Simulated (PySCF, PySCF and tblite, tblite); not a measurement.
# C4H8Ge: telling isomers apart by computed NMR

Aim: see whether computed shieldings tell isomers of C4H8Ge apart.

Computed with tblite 0.8.0 (tight binding) and PySCF 2.14.0 (DFT, with response routines of our own); each step states its level. Atoms count from 0 throughout.

### Step 1. The molecule as given

13 atoms, charge 0, multiplicity 1; geometry from: UFF geometry. This is the first candidate.

Bonds of the start (Å): C1–C2 1.47, C1–C4 1.44, C1–H8 1.12, C2–C3 1.39, C2–H9 1.08, C3–C4 1.51, C3–H10 1.08, C4–H11 1.11, C4–H12 1.12, Ge0–C1 1.96, Ge0–H5 1.54, Ge0–H6 1.56, Ge0–H7 1.54.

### Step 2. GFN2-xTB relaxation, isomer A, conformer 1

Job settings and geometry (Å):

```
{"job": {"xc": "GFN2-xTB", "basis": "xTB", "kind": "relax"}, "charge": 0, "multiplicity": 1}
Ge     1.756400     0.450500     0.145800
C      0.132000    -0.587800    -0.232000
C     -0.763100     0.121200    -1.160100
C     -1.754500     0.219800    -0.186300
C     -0.870200    -0.497300     0.803400
H      2.527200    -0.207200     1.306400
H      1.347800     1.899800     0.541500
H      2.640900     0.499100    -1.119400
H      0.351000    -1.637400    -0.549600
H     -0.704400     0.442800    -2.193300
H     -2.757700     0.625800    -0.135700
H     -1.295000    -1.485000     1.091200
H     -0.614700     0.156200     1.670300
```

Started as:

```
OMP_NUM_THREADS=1 python ens_run.py task.json out
```

The driver reads the study from task.json and runs its stages one after another.

What it wrote:

```text
step      E/eV     max force
  0    -393.93527    3.674
  1    -394.22049    2.050
  2    -394.27599    0.788
  3    -394.30719    0.455
  4    -394.33263    0.317
  5    -394.34390    0.349
  6    -394.35605    0.228
  7    -394.36071    0.176
  8    -394.36423    0.134
  9    -394.36697    0.190
 10    -394.36891    0.148
 11    -394.37016    0.089
 12    -394.37123    0.084
 13    -394.37199    0.070
 14    -394.37243    0.057
 15    -394.37272    0.040
 16    -394.37301    0.054
 17    -394.37334    0.053
 18    -394.37359    0.051
 19    -394.37373    0.033
 20    -394.37373    0.033
 21    -394.37378    0.026
 22    -394.37393    0.024
 23    -394.37396    0.023
 24    -394.37401    0.026
 25    -394.37411    0.021
 26    -394.37416    0.026
 27    -394.37427    0.030
 28    -394.37435    0.020
 29    -394.37441    0.020
 30    -394.37446    0.025
 31    -394.37451    0.023
 32    -394.37457    0.027
 33    -394.37465    0.027
 34    -394.37471    0.022
 35    -394.37476    0.020
 36    -394.37479    0.016
 37    -394.37482    0.015
 38    -394.37485    0.014
 39    -394.37487    0.014
 40    -394.37489    0.011
 41    -394.37491    0.011
 42    -394.37493    0.012
 43    -394.37495    0.013
 44    -394.37498    0.016
 45    -394.37500    0.015
 46    -394.37502    0.011
 47    -394.37504    0.009
 48    -394.37505    0.009
 49    -394.37506    0.012
 50    -394.37507    0.011
 51    -394.37508    0.006
 52    -394.37509    0.005
 53    -394.37509    0.004
```

The energy fell by 0.440 eV, and the atoms moved 0.08 Å (root mean square).

### Step 3. Shieldings, isomer A, conformer 1: PBE0/pcSseg-1

Job settings and geometry (Å):

```
{"job": {"xc": "PBE0", "basis": "pcSseg-1", "kind": "nmr", "pop": true}, "charge": 0, "multiplicity": 1}
Ge     1.799725     0.448643     0.135243
C      0.157171    -0.569976    -0.263898
C     -0.834460     0.117077    -1.157284
C     -1.772858     0.197962    -0.218802
C     -0.947152    -0.491142     0.825150
H      2.583117    -0.184671     1.242995
H      1.465946     1.843488     0.554296
H      2.701653     0.535041    -1.055340
H      0.405434    -1.588412    -0.571129
H     -0.772434     0.421257    -2.187694
H     -2.767921     0.604421    -0.179970
H     -1.328063    -1.453443     1.164448
H     -0.694546     0.120242     1.694256
```

What it wrote:

```text
coarse grid: 47912 points
cycle   1  E = -2233.4105862069  dE = -5.292e-02  |g| = 8.793e-01  |ddm| = 3.360e+00
cycle   2  E = -2233.3821152630  dE =  2.847e-02  |g| = 8.988e-01  |ddm| = 9.628e-01
cycle   3  E = -2233.4710604670  dE = -8.895e-02  |g| = 9.645e-02  |ddm| = 6.358e-01
cycle   4  E = -2233.4727716595  dE = -1.711e-03  |g| = 3.330e-02  |ddm| = 1.083e-01
cycle   5  E = -2233.4730209989  dE = -2.493e-04  |g| = 5.625e-03  |ddm| = 3.056e-02
cycle   6  E = -2233.4730274244  dE = -6.426e-06  |g| = 1.923e-03  |ddm| = 6.749e-03
final grid: 100848 points
cycle   7  E = -2233.4729985235  dE =  1.576e-06  |g| = 3.153e-03  |ddm| = 4.410e-03
cycle   8  E = -2233.4729931338  dE =  5.390e-06  |g| = 5.570e-03  |ddm| = 6.984e-03
cycle   9  E = -2233.4730010354  dE = -7.902e-06  |g| = 2.882e-04  |ddm| = 4.495e-03
cycle  10  E = -2233.4730010572  dE = -2.184e-08  |g| = 3.431e-05  |ddm| = 3.104e-04
cycle  11  E = -2233.4730010574  dE = -1.637e-10  |g| = 2.781e-06  |ddm| = 2.658e-05
converged SCF energy = -2233.4730010574

GIAO shielding tensors (ppm)
atom      isotropic    diamagn.    paramagn.     s11        s22        s33       span
  0 Ge    1552.220    2754.900   -1202.681   1449.362   1517.498   1689.799    240.437
  1 C      155.409     249.103     -93.694    143.412    160.073    162.741     19.330
  2 C       37.826     252.994    -215.169    -67.990     36.411    145.055    213.046
  3 C       44.476     254.719    -210.242    -62.504     46.662    149.271    211.775
  4 C      149.396     248.621     -99.225    136.108    150.630    161.451     25.343
  5 H       28.033      28.954      -0.921     21.632     22.787     39.681     18.049
  6 H       28.495      28.960      -0.465     22.280     23.712     39.493     17.213
  7 H       28.077      28.940      -0.863     21.591     22.768     39.871     18.280
  8 H       28.852      30.580      -1.728     24.438     27.722     34.397      9.959
  9 H       25.301      31.991      -6.690     23.905     25.395     26.604      2.699
 10 H       25.488      31.516      -6.028     24.016     24.768     27.681      3.665
 11 H       28.729      29.390      -0.661     25.541     26.449     34.198      8.657
 12 H       29.150      30.165      -1.015     24.946     29.552     32.952      8.005
```

Wall time 13 s (1 thread of AMD EPYC 7B13, shared host).

This run: HOMO -7.11 eV, LUMO 0.32 eV; dipole 0.67 D.

### Step 4. Single-point energy, isomer A, conformer 1: CAM-B3LYP/def2-TZVP

Changed since step 3:

```diff
@@ -1,2 +1,2 @@
-{"job": {"xc": "PBE0", "basis": "pcSseg-1", "kind": "nmr", "pop": true}, "charge": 0, "multiplicity": 1}
+{"job": {"xc": "CAM-B3LYP", "basis": "def2-TZVP", "kind": "sp"}, "charge": 0, "multiplicity": 1}
 Ge     1.799725     0.448643     0.135243
```

What it wrote:

```text
coarse grid: 47912 points
cycle   1  E = -2234.1984579175  dE =  1.530e-01  |g| = 6.901e-01  |ddm| = 2.759e+00
cycle   2  E = -2234.1977534259  dE =  7.045e-04  |g| = 7.421e-01  |ddm| = 7.352e-01
cycle   3  E = -2234.2471067358  dE = -4.935e-02  |g| = 2.414e-02  |ddm| = 4.354e-01
cycle   4  E = -2234.2472374975  dE = -1.308e-04  |g| = 1.236e-02  |ddm| = 5.141e-02
cycle   5  E = -2234.2472721005  dE = -3.460e-05  |g| = 3.226e-03  |ddm| = 1.128e-02
cycle   6  E = -2234.2472747352  dE = -2.635e-06  |g| = 5.380e-04  |ddm| = 3.905e-03
final grid: 100848 points
cycle   7  E = -2234.2472604047  dE = -7.539e-08  |g| = 5.114e-04  |ddm| = 2.817e-03
cycle   8  E = -2234.2472603839  dE =  2.078e-08  |g| = 6.178e-04  |ddm| = 7.924e-04
cycle   9  E = -2234.2472604685  dE = -8.457e-08  |g| = 4.591e-05  |ddm| = 4.073e-04
cycle  10  E = -2234.2472604691  dE = -5.948e-10  |g| = 2.251e-05  |ddm| = 7.415e-05
converged SCF energy = -2234.2472604691
```

It took 11 s on 1 thread of AMD EPYC 7B13, shared host.

Key values: HOMO -8.35 eV, LUMO 1.39 eV; dipole 0.73 D.

### Step 5. Couplings, isomer A, conformer 1: B3LYP/6-31G*+pcJ-1

Changed since step 4:

```diff
@@ -1,2 +1,2 @@
-{"job": {"xc": "CAM-B3LYP", "basis": "def2-TZVP", "kind": "sp"}, "charge": 0, "multiplicity": 1}
+{"job": {"xc": "B3LYP", "basis": {"default": "6-31G*", "H": "pcJ-1"}, "nuclei": ["H", "F", "P", "Si", "B"], "kind": "j"}, "charge": 0, "multiplicity": 1}
 Ge     1.799725     0.448643     0.135243
```

What it wrote:

```text
coarse grid: 47912 points
cycle   1  E = -2233.8812484752  dE =  7.803e-03  |g| = 5.504e-01  |ddm| = 3.215e+00
cycle   2  E = -2233.8455695179  dE =  3.568e-02  |g| = 6.905e-01  |ddm| = 1.041e+00
cycle   3  E = -2233.9343736862  dE = -8.880e-02  |g| = 5.176e-02  |ddm| = 6.624e-01
cycle   4  E = -2233.9349557069  dE = -5.820e-04  |g| = 2.407e-02  |ddm| = 6.991e-02
cycle   5  E = -2233.9350791217  dE = -1.234e-04  |g| = 4.949e-03  |ddm| = 2.339e-02
cycle   6  E = -2233.9350854506  dE = -6.329e-06  |g| = 1.120e-03  |ddm| = 6.571e-03
final grid: 100848 points
cycle   7  E = -2233.9350541144  dE =  3.324e-07  |g| = 1.611e-03  |ddm| = 2.601e-03
cycle   8  E = -2233.9350528385  dE =  1.276e-06  |g| = 2.732e-03  |ddm| = 3.633e-03
cycle   9  E = -2233.9350547470  dE = -1.908e-06  |g| = 3.302e-04  |ddm| = 2.381e-03
cycle  10  E = -2233.9350547753  dE = -2.835e-08  |g| = 2.581e-05  |ddm| = 3.218e-04
cycle  11  E = -2233.9350547755  dE = -1.205e-10  |g| = 3.460e-06  |ddm| = 2.142e-05
converged SCF energy = -2233.9350547755

Indirect spin-spin couplings (Hz)
  i      j    bonds     total        FC       PSO       DSO        SD
  5 H    6 H    2      5.535     9.190     0.828    -4.484         -
  5 H    7 H    2      4.378     7.970     0.854    -4.445         -
  5 H    8 H    3     -1.296    -0.640     0.234    -0.890         -
  5 H    9 H    4     -2.048    -0.082     0.787    -2.753         -
  5 H   10 H    5     -1.126    -0.163     0.714    -1.678         -
  5 H   11 H    4      0.470     0.672     0.322    -0.524         -
  5 H   12 H    4      0.391     0.345    -0.258     0.305         -
  6 H    7 H    2      4.829     8.489     0.831    -4.490         -
  6 H    8 H    3      6.819     9.706     1.166    -4.053         -
  6 H    9 H    4     -0.271    -0.064     0.287    -0.495         -
  6 H   11 H    4     -0.827    -0.136     0.808    -1.499         -
  6 H   12 H    4      0.693    -0.128    -0.618     1.439         -
  7 H    8 H    3     -0.706    -0.046     0.241    -0.901         -
  7 H   10 H    5     -0.420     0.509     0.685    -1.614         -
  7 H   11 H    4     -0.503     0.988     0.809    -2.300         -
  7 H   12 H    4     -1.577     1.061     0.688    -3.325         -
  8 H    9 H    3      1.711     1.721     0.934    -0.944         -
  8 H   10 H    4     -2.224    -1.634     1.394    -1.985         -
  8 H   11 H    3      5.574     5.025     0.027     0.523         -
  8 H   12 H    3      1.870     2.237     1.544    -1.911         -
  9 H   10 H    3      2.842     3.492     0.898    -1.548         -
  9 H   11 H    4     -1.717    -1.052     1.407    -2.072         -
  9 H   12 H    4     -1.804    -1.137     1.414    -2.080         -
 10 H   11 H    3      1.413     1.724     1.020    -1.332         -
 10 H   12 H    3      1.537     1.723     0.964    -1.150         -
 11 H   12 H    2    -15.718   -15.680     2.029    -2.067         -
```

It took 13 s on 1 thread of AMD EPYC 7B13, shared host.

In short: HOMO -6.64 eV, LUMO 0.42 eV; dipole 0.86 D.

### Step 6. Boltzmann average, isomer A: properties at PBE0/pcSseg-1

Job settings and geometry (Å):

```
{"job": {"study": "conf", "smiles": "[GeH3][C@@H]1C=CC1", "search": {"seed": 7270, "n_embed": 45, "ff_keep": 10, "window": 2.5, "nmax": 3, "temps": [250, 298.15, 350], "t_ref": 298.15, "order": 0.0005}, "level": {"nmr": {"xc": "PBE0", "basis": "pcSseg-1"}, "sp": {"xc": "CAM-B3LYP", "basis": "def2-TZVP"}, "j": {"xc": "B3LYP", "basis": {"default": "6-31G*", "H": "pcJ-1"}, "nuclei": ["H", "F", "P", "Si", "B"]}}, "kind": "conf"}, "charge": 0, "multiplicity": 1}
Ge     1.799725     0.448643     0.135243
C      0.157171    -0.569976    -0.263898
C     -0.834460     0.117077    -1.157284
C     -1.772858     0.197962    -0.218802
C     -0.947152    -0.491142     0.825150
H      2.583117    -0.184671     1.242995
H      1.465946     1.843488     0.554296
H      2.701653     0.535041    -1.055340
H      0.405434    -1.588412    -0.571129
H     -0.772434     0.421257    -2.187694
H     -2.767921     0.604421    -0.179970
H     -1.328063    -1.453443     1.164448
H     -0.694546     0.120242     1.694256
```

What it wrote:

```text
conformer  sym    E(xTB)   E(DFT)   G(298.15 K)  weight  dipole/D
    1     C1      0.000    0.000    0.000   1.0000    0.726

mean shielding (ppm) by class
class atoms           250 K   298.15 K      350 K
  0 Ge 0            1552.22    1552.22    1552.22
  1 C  1            155.409    155.409    155.409
  2 C  2             37.826     37.826     37.826
  3 C  3             44.476     44.476     44.476
  4 C  4            149.396    149.396    149.396
  5 H  5,6,7         28.202     28.202     28.202
  6 H  8             28.852     28.852     28.852
  7 H  9             25.301     25.301     25.301
  8 H  10            25.488     25.488     25.488
  9 H  11            28.729     28.729     28.729
 10 H  12             29.15      29.15      29.15
```

The search (ETKDG and KDG, UFF, GFN2-xTB) embedded 45 structures, kept 1 distinct ones after the force field and 1 after xTB; 1 was carried on (window 2.5 kcal/mol at the search's own energies). Energies: CAM-B3LYP/def2-TZVP with D3(BJ).

The conformers at 298 K:

```
no.  group  mirror pair  ΔE xTB  ΔE DFT    ΔG  weight (%)  μ (D)     A, B, C (GHz)
  1     C1           no    0.00    0.00  0.00       100.0   0.73  9.10, 1.79, 1.65
```

Energies in kcal/mol. ΔG holds xTB vibrations and rotation, symmetry numbers and mirror pairs.

Shifts against references run at the same level (¹³C TMS 186.9, ⁷³Ge GeMe4 1331, ¹H TMS 31.72 ppm of shielding), by class of atoms, at 298 K:

```csv
atoms,environment,average
C2,alkene CH,149.1
C3,alkene CH,142.4
C4,allylic sp3 CH2,37.5
C1,allylic sp3 CH bonded to Ge,31.5
H9,hydrogen on an alkene CH,6.42
H10,hydrogen on an alkene CH,6.23
"H5, H6, H7",hydrogen on a germanium bonded to C,3.51
H11,hydrogen on an allylic sp3 CH2,2.99
H8,hydrogen on an allylic sp3 CH bonded to Ge,2.86
H12,hydrogen on an allylic sp3 CH2,2.57
Ge0,"germanium bonded to C, 3 H",-221
```

Couplings (Hz, B3LYP/6-31G*+pcJ-1; one pair named for each class, the eight largest averages at most for each number of bonds), from conformers that hold 100 % of the weight:

```csv
pair,bonds,average
H11–H12,2,-15.7
H5–H6,2,4.9
H8–H11,3,5.6
H9–H10,3,2.8
H8–H12,3,1.9
H8–H9,3,1.7
H5–H8,3,1.6
H10–H12,3,1.5
H10–H11,3,1.4
H8–H10,4,-2.2
H9–H12,4,-1.8
H9–H11,4,-1.7
H5–H9,4,-0.8
```

Effective distances for nuclear Overhauser effects, ⟨r⁻⁶⟩^(−1/6) as a mean over all pairs of two classes, so longer than the nearest pair where a class holds remote atoms (Å): H11···H12 1.78; H8···H11 2.46; H8···H9 2.84; H9···H10 2.84; H10···H12 2.84; H10···H11 2.85; H8···H12 3.04; H5···H8 3.29.

### Step 7. GFN2-xTB relaxation, isomer B, conformer 1

Job settings and geometry (Å):

```
{"job": {"xc": "GFN2-xTB", "basis": "xTB", "kind": "relax"}, "charge": 0, "multiplicity": 1}
C      2.751100     0.461800     0.273500
C      1.416100    -0.004800    -0.146300
C      0.340600    -0.402900    -0.471200
C     -0.991600    -0.865100    -0.893500
Ge    -2.363300     0.227900    -0.048400
H      2.858200     0.321000     1.365200
H      2.842400     1.545200     0.025500
H      3.531300    -0.105400    -0.258100
H     -1.076700    -0.809500    -1.987500
H     -1.126300    -1.928100    -0.561300
H     -3.764000    -0.276400    -0.494400
H     -2.182200     1.699300    -0.500700
H     -2.240100     0.137700     1.496200
```

What it wrote:

```text
step      E/eV     max force
  0    -394.15138    1.627
  1    -394.15516    3.881
  2    -394.24841    0.486
  3    -394.26677    0.344
  4    -394.27948    0.369
  5    -394.28426    0.196
  6    -394.28733    0.167
  7    -394.28885    0.165
  8    -394.29053    0.125
  9    -394.29199    0.094
 10    -394.29298    0.061
 11    -394.29344    0.046
 12    -394.29372    0.047
 13    -394.29396    0.041
 14    -394.29411    0.032
 15    -394.29411    0.032
 16    -394.29415    0.036
 17    -394.29415    0.078
 18    -394.29419    0.011
 19    -394.29421    0.017
 20    -394.29425    0.031
 21    -394.29428    0.028
 22    -394.29431    0.016
 23    -394.29433    0.015
 24    -394.29435    0.022
 25    -394.29439    0.027
 26    -394.29443    0.030
 27    -394.29449    0.023
 28    -394.29453    0.019
 29    -394.29457    0.016
 30    -394.29460    0.017
 31    -394.29464    0.015
 32    -394.29468    0.018
 33    -394.29472    0.019
 34    -394.29475    0.016
 35    -394.29479    0.017
 36    -394.29484    0.026
 37    -394.29489    0.029
 38    -394.29494    0.020
 39    -394.29497    0.013
 40    -394.29499    0.014
 41    -394.29501    0.023
 42    -394.29504    0.023
 43    -394.29506    0.014
 44    -394.29507    0.007
 45    -394.29507    0.006
 46    -394.29508    0.011
 47    -394.29509    0.013
 48    -394.29510    0.009
 49    -394.29511    0.007
 50    -394.29511    0.008
 51    -394.29512    0.009
 52    -394.29512    0.004
 53    -394.29512    0.002
```

The energy fell by 0.144 eV, and the atoms moved 0.06 Å (root mean square).

### Step 8. Shieldings, isomer B, conformer 1: PBE0/pcSseg-1

Job settings and geometry (Å):

```
{"job": {"xc": "PBE0", "basis": "pcSseg-1", "kind": "nmr", "pop": false}, "charge": 0, "multiplicity": 1}
C      2.754695     0.450860     0.261618
C      1.438328    -0.005590    -0.133474
C      0.358180    -0.399915    -0.473759
C     -0.954442    -0.856921    -0.870436
Ge    -2.392896     0.232794    -0.051887
H      2.890294     0.315213     1.334573
H      2.870146     1.508170     0.023281
H      3.523247    -0.115190    -0.265133
H     -1.043970    -0.808413    -1.959543
H     -1.082305    -1.901886    -0.573412
H     -3.739560    -0.265274    -0.481640
H     -2.286599     1.668720    -0.451464
H     -2.339506     0.177919     1.440332
```

What it wrote:

```text
coarse grid: 47912 points
cycle   1  E = -2233.4033283646  dE = -2.158e-01  |g| = 8.931e-01  |ddm| = 3.756e+00
cycle   2  E = -2233.3925319602  dE =  1.080e-02  |g| = 8.721e-01  |ddm| = 1.213e+00
cycle   3  E = -2233.4717507450  dE = -7.922e-02  |g| = 8.131e-02  |ddm| = 6.711e-01
cycle   4  E = -2233.4725400632  dE = -7.893e-04  |g| = 1.774e-02  |ddm| = 6.884e-02
cycle   5  E = -2233.4725969377  dE = -5.687e-05  |g| = 7.735e-03  |ddm| = 1.940e-02
cycle   6  E = -2233.4726084306  dE = -1.149e-05  |g| = 3.511e-03  |ddm| = 7.831e-03
cycle   7  E = -2233.4726114946  dE = -3.064e-06  |g| = 4.547e-04  |ddm| = 3.073e-03
final grid: 100848 points
cycle   8  E = -2233.4725985169  dE =  4.857e-08  |g| = 6.836e-04  |ddm| = 2.547e-03
cycle   9  E = -2233.4725981820  dE =  3.349e-07  |g| = 1.345e-03  |ddm| = 1.662e-03
cycle  10  E = -2233.4725986334  dE = -4.514e-07  |g| = 1.682e-04  |ddm| = 1.047e-03
cycle  11  E = -2233.4725986402  dE = -6.777e-09  |g| = 1.502e-05  |ddm| = 1.506e-04
cycle  12  E = -2233.4725986402  dE = -3.774e-11  |g| = 1.931e-06  |ddm| = 1.262e-05
converged SCF energy = -2233.4725986402

GIAO shielding tensors (ppm)
atom      isotropic    diamagn.    paramagn.     s11        s22        s33       span
  0 C      182.054     253.400     -71.346    174.409    174.924    196.830     22.421
  1 C      105.497     267.221    -161.724     19.835     26.832    269.825    249.989
  2 C      104.802     261.513    -156.711     13.750     23.123    277.532    263.782
  3 C      186.464     254.447     -67.983    177.919    179.054    202.420     24.502
  4 Ge    1557.630    2755.215   -1197.585   1479.383   1510.522   1682.985    203.601
  5 H       29.783      29.986      -0.203     24.530     28.209     36.612     12.082
  6 H       29.783      29.703       0.079     24.504     28.261     36.583     12.078
  7 H       29.756      27.644       2.112     24.435     27.899     36.935     12.499
  8 H       29.776      29.722       0.054     23.743     28.568     37.018     13.275
  9 H       29.778      30.107      -0.329     23.745     28.566     37.025     13.280
 10 H       28.061      28.631      -0.570     21.331     22.517     40.336     19.005
 11 H       28.121      29.338      -1.217     21.794     23.300     39.268     17.473
 12 H       28.122      29.411      -1.288     21.797     23.299     39.272     17.475
```

Wall time 10 s (1 thread of AMD EPYC 7B13, shared host).

This run: HOMO -6.95 eV, LUMO 0.98 eV; dipole 0.46 D.

### Step 9. Single-point energy, isomer B, conformer 1: CAM-B3LYP/def2-TZVP

Changed since step 8:

```diff
@@ -1,2 +1,2 @@
-{"job": {"xc": "PBE0", "basis": "pcSseg-1", "kind": "nmr", "pop": false}, "charge": 0, "multiplicity": 1}
+{"job": {"xc": "CAM-B3LYP", "basis": "def2-TZVP", "kind": "sp"}, "charge": 0, "multiplicity": 1}
 C      2.754695     0.450860     0.261618
```

What it wrote:

```text
coarse grid: 47912 points
cycle   1  E = -2234.1997191891  dE = -5.844e-02  |g| = 7.100e-01  |ddm| = 3.133e+00
cycle   2  E = -2234.2081091486  dE = -8.390e-03  |g| = 7.373e-01  |ddm| = 1.349e+00
cycle   3  E = -2234.2550484113  dE = -4.694e-02  |g| = 3.541e-02  |ddm| = 5.059e-01
cycle   4  E = -2234.2552067117  dE = -1.583e-04  |g| = 1.789e-02  |ddm| = 6.784e-02
cycle   5  E = -2234.2552808788  dE = -7.417e-05  |g| = 4.285e-03  |ddm| = 3.128e-02
cycle   6  E = -2234.2552835364  dE = -2.658e-06  |g| = 2.876e-03  |ddm| = 7.532e-03
final grid: 100848 points
cycle   7  E = -2234.2552717360  dE =  3.373e-06  |g| = 4.793e-03  |ddm| = 6.559e-03
cycle   8  E = -2234.2552618177  dE =  9.918e-06  |g| = 8.105e-03  |ddm| = 7.577e-03
cycle   9  E = -2234.2552770778  dE = -1.526e-05  |g| = 1.092e-04  |ddm| = 4.681e-03
cycle  10  E = -2234.2552770806  dE = -2.839e-09  |g| = 8.893e-06  |ddm| = 1.282e-04
cycle  11  E = -2234.2552770806  dE = -4.047e-11  |g| = 5.564e-06  |ddm| = 7.424e-05
converged SCF energy = -2234.2552770806
```

Wall time 11 s (1 thread of AMD EPYC 7B13, shared host).

Key values: HOMO -8.21 eV, LUMO 1.64 eV; dipole 0.49 D.

(Continued in part 2 of 4.)
